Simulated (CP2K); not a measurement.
# SiH2OF2 (SMILES O[SiH](F)F) at PM3

Aim: the vertical electron affinity of SiH2OF2 at PM3, from 2 runs. 

Program for the calculation: CP2K 2026.2.

6 further runs of the same task are left out: 1 that didn't finish, 5 set aside as unsound or not needed. Runs told in other sessions of the task aren't counted.

**1. The structure to begin with**

SiH2OF2 has 6 atoms, charge 0, and is taken as a singlet. As SMILES, `O[SiH](F)F`. The coordinates come from a PBE0-D4/def2-TZVP relaxation. This is one conformer, not always the lowest.

Bond lengths: O1–Si2 1.614 Å, Si2–F3 1.584 Å, Si2–F4 1.584 Å, O1–H5 0.958 Å, Si2–H6 1.463 Å. Angles: O1–Si2–F3 111.2°, O1–Si2–F4 111.2°, F3–Si2–F4 105.5°, O1–Si2–H6 108.6°, F3–Si2–H6 110.2°, F4–Si2–H6 110.2°, Si2–O1–H5 120.9°.

**2. A single-point energy at PM3**

Input file run.inp:

```
&FORCE_EVAL
    METHOD QUICKSTEP
    &DFT
        &QS
            METHOD PM3
            EPS_DEFAULT 1.0E-10
            &SE
                &COULOMB
                    CUTOFF [angstrom] 50
                    RC_RANGE [angstrom] 0
                &END COULOMB
                &EXCHANGE
                    CUTOFF [angstrom] 50
                    RC_RANGE [angstrom] 0
                &END EXCHANGE
            &END SE
        &END QS
        # isolated system
        &POISSON
            PERIODIC NONE
            POISSON_SOLVER ANALYTIC
        &END POISSON
        &SCF
            SCF_GUESS ATOMIC
            EPS_SCF 1.0E-07
            MAX_SCF 80
            ADDED_MOS 4
            &DIAGONALIZATION
                ALGORITHM STANDARD
            &END DIAGONALIZATION
            &MIXING
                METHOD DIRECT_P_MIXING
                ALPHA 0.4
            &END MIXING
        &END SCF
        &PRINT
            &MOMENTS
                PERIODIC F
                REFERENCE COM
                MAX_MOMENT 1
            &END MOMENTS
            &MO ON
                ENERGIES T
                OCCUPATION_NUMBERS T
                NDIGITS 6
                &EACH
                    QS_SCF 0
                &END EACH
                ADD_LAST NUMERIC
            &END MO
            &HIRSHFELD OFF
            &END HIRSHFELD
        &END PRINT
    &END DFT
    # atoms, cell and kinds
    &SUBSYS
        # vacuum box
        &CELL
            ABC 12.3 12.6 12.8
            PERIODIC NONE
        &END CELL
        &COORD
            SCALED T
            O    0.51694309   0.59912302   0.45280469
            Si   0.52456098   0.49006746   0.51855469
            F    0.57418699   0.39729762   0.44999219
            F    0.40773984   0.45010714   0.55268750
            H    0.47587805   0.60270238   0.38928125
            H    0.59226016   0.50851190   0.61071875
        &END COORD
    &END SUBSYS
&END FORCE_EVAL

&GLOBAL
    PROJECT_NAME run
    RUN_TYPE ENERGY
    PRINT_LEVEL MEDIUM
&END GLOBAL
```

Command:

```bash
$ OMP_NUM_THREADS=1 cp2k.psmp -i run.inp -o run.out
```

Output:

```text
CP2K| version string:                                       CP2K version 2026.2
[...]
 GLOBAL| Method name                                                        CP2K
[...]
 GLOBAL| Run type                                                         ENERGY
[...]
                             - Atoms:                                          6
[...]
                             - Spherical basis functions:                     18
[...]
 Number of electrons:                                                         26
[...]
     1 P_Mix/Diag. 0.40E+00    0.0     0.66660732       -43.5456214203 -4.35E+01
[...]
    16 DIIS/Diag.  0.45E-07    0.0     0.00000005       -47.1522924471 -1.57E-12
  *** SCF run converged in    16 steps ***
  Core-core repulsion energy [eV]:                           1417.11297993991116
  Core Hamiltonian energy [eV]:                             -2214.16072816068981
  Two-electron integral energy [eV]:                         -972.06276254629302
  Electronic energy [eV]:                                   -2700.19210943383632
  Total energy [eV]:                                        -1283.07912949392539
  Atomic reference energy [eV]:                              1271.75136635438184
  Heat of formation [kcal/mol]:                              -261.22444440462885
[...]
 SE_DIPOLE| Moment [Debye]          0.08776599      -0.35346127       0.32138389
 SE_DIPOLE| Derivative [a.u.]       0.00000000       0.00000000       0.00000000
 ENERGY| Total FORCE_EVAL ( QS ) energy [hartree]            -47.152292447073798
[...]
```

It took 0.42 s on 1 thread of Arm Neoverse N1, shared host; peak memory 0.24 GiB.

**3. The doublet anion at the same level**

Input file calc.inp:

```
&GLOBAL
   PROJECT calc
   RUN_TYPE ENERGY
   PRINT_LEVEL MEDIUM
&END GLOBAL

&FORCE_EVAL
   METHOD QUICKSTEP
   &DFT
      CHARGE -1
      MULTIPLICITY 2
      LSD T
      &QS
         METHOD PM3
         EPS_DEFAULT 1.0E-10
         &SE
            &COULOMB
               CUTOFF [angstrom] 50
               RC_RANGE [angstrom] 0
            &END COULOMB
            &EXCHANGE
               CUTOFF [angstrom] 50
               RC_RANGE [angstrom] 0
            &END EXCHANGE
         &END SE
      &END QS
      &POISSON
         PERIODIC NONE
         POISSON_SOLVER ANALYTIC
      &END POISSON
      &SCF
         SCF_GUESS ATOMIC
         EPS_SCF 1.0E-07
         MAX_SCF 80
         ADDED_MOS 4
         &DIAGONALIZATION
            ALGORITHM STANDARD
         &END DIAGONALIZATION
         &MIXING
            METHOD DIRECT_P_MIXING
            ALPHA 0.4
         &END MIXING
      &END SCF
      &PRINT
         &MOMENTS
            PERIODIC F
            REFERENCE COM
            MAX_MOMENT 1
         &END MOMENTS
         &MO ON
            ENERGIES T
            OCCUPATION_NUMBERS T
            NDIGITS 6
            &EACH
               QS_SCF 0
            &END EACH
            ADD_LAST NUMERIC
         &END MO
         &HIRSHFELD OFF
         &END HIRSHFELD
      &END PRINT
   &END DFT
   &SUBSYS
      &CELL
         ABC [angstrom] 12.3 12.6 12.8
         PERIODIC NONE
      &END CELL
      &COORD
         SCALED T
         O    0.51694309   0.59912302   0.45280469
         Si   0.52456098   0.49006746   0.51855469
         F    0.57418699   0.39729762   0.44999219
         F    0.40773984   0.45010714   0.55268750
         H    0.47587805   0.60270238   0.38928125
         H    0.59226016   0.50851190   0.61071875
      &END COORD
   &END SUBSYS
&END FORCE_EVAL
```

Command:

```bash
$ OMP_NUM_THREADS=1 cp2k.psmp calc.inp > calc.out
```

Output:

```text
CP2K| version string:                                       CP2K version 2026.2
[...]
 GLOBAL| Method name                                                        CP2K
[...]
 GLOBAL| Run type                                                         ENERGY
[...]
                             - Atoms:                                          6
[...]
                             - Spherical basis functions:                     18
[...]
 Number of electrons:                                                         14
[...]
     1 P_Mix/Diag. 0.40E+00    0.0     0.44173614       -43.9139365284 -4.39E+01
[...]
    29 DIIS/Diag.  0.33E-07    0.0     0.00000009       -47.1243996699 -7.11E-14
  *** SCF run converged in    29 steps ***
  Core-core repulsion energy [eV]:                           1417.11297993991116
  Core Hamiltonian energy [eV]:                             -2238.28904642827456
  Two-electron integral energy [eV]:                         -922.28812387776793
  Electronic energy [eV]:                                   -2699.43310836715864
  Total energy [eV]:                                        -1282.32012842724748
  Atomic reference energy [eV]:                              1271.75136635438184
  Heat of formation [kcal/mol]:                              -243.72146261528249
[...]
 SE_DIPOLE| Moment [Debye]          2.21080521       0.70944909       3.08915740
 SE_DIPOLE| Derivative [a.u.]       0.00000000       0.00000000       0.00000000
 ENERGY| Total FORCE_EVAL ( QS ) energy [hartree]            -47.124399669893521
[...]
```

It took 0.48 s on 1 thread of Arm Neoverse N1, shared host; peak memory 0.24 GiB.

**4. Outcome**

Level: PM3.

| quantity | value |
| --- | --- |
| singlet SiH2OF2: total energy | -47.15229 Eh |
| singlet SiH2OF2: dipole moment | 0.49 D |
| singlet SiH2OF2: HOMO energy | -11.33 eV |
| singlet SiH2OF2: LUMO energy | 1.08 eV |
| singlet SiH2OF2: HOMO–LUMO gap | 12.42 eV |
| singlet SiH2OF2: heat of formation | -261.2 kcal/mol |
| doublet anion: total energy | -47.12440 Eh |
| doublet anion: HOMO energy (highest over α and β) | 0.43 eV |
| doublet anion: LUMO energy (lowest over α and β) | 6.75 eV |
| doublet anion: heat of formation | -243.7 kcal/mol |
| vertical electron affinity (to the doublet anion) | -0.759 eV |

In words: The anion lies 0.76 eV (73.2 kJ/mol) above the neutral: the electron isn't bound at this level. The HOMO (doublet anion) lies at positive energy, 0.43 eV: the electron is unbound at this level or held by a compact basis; values depend on the basis.
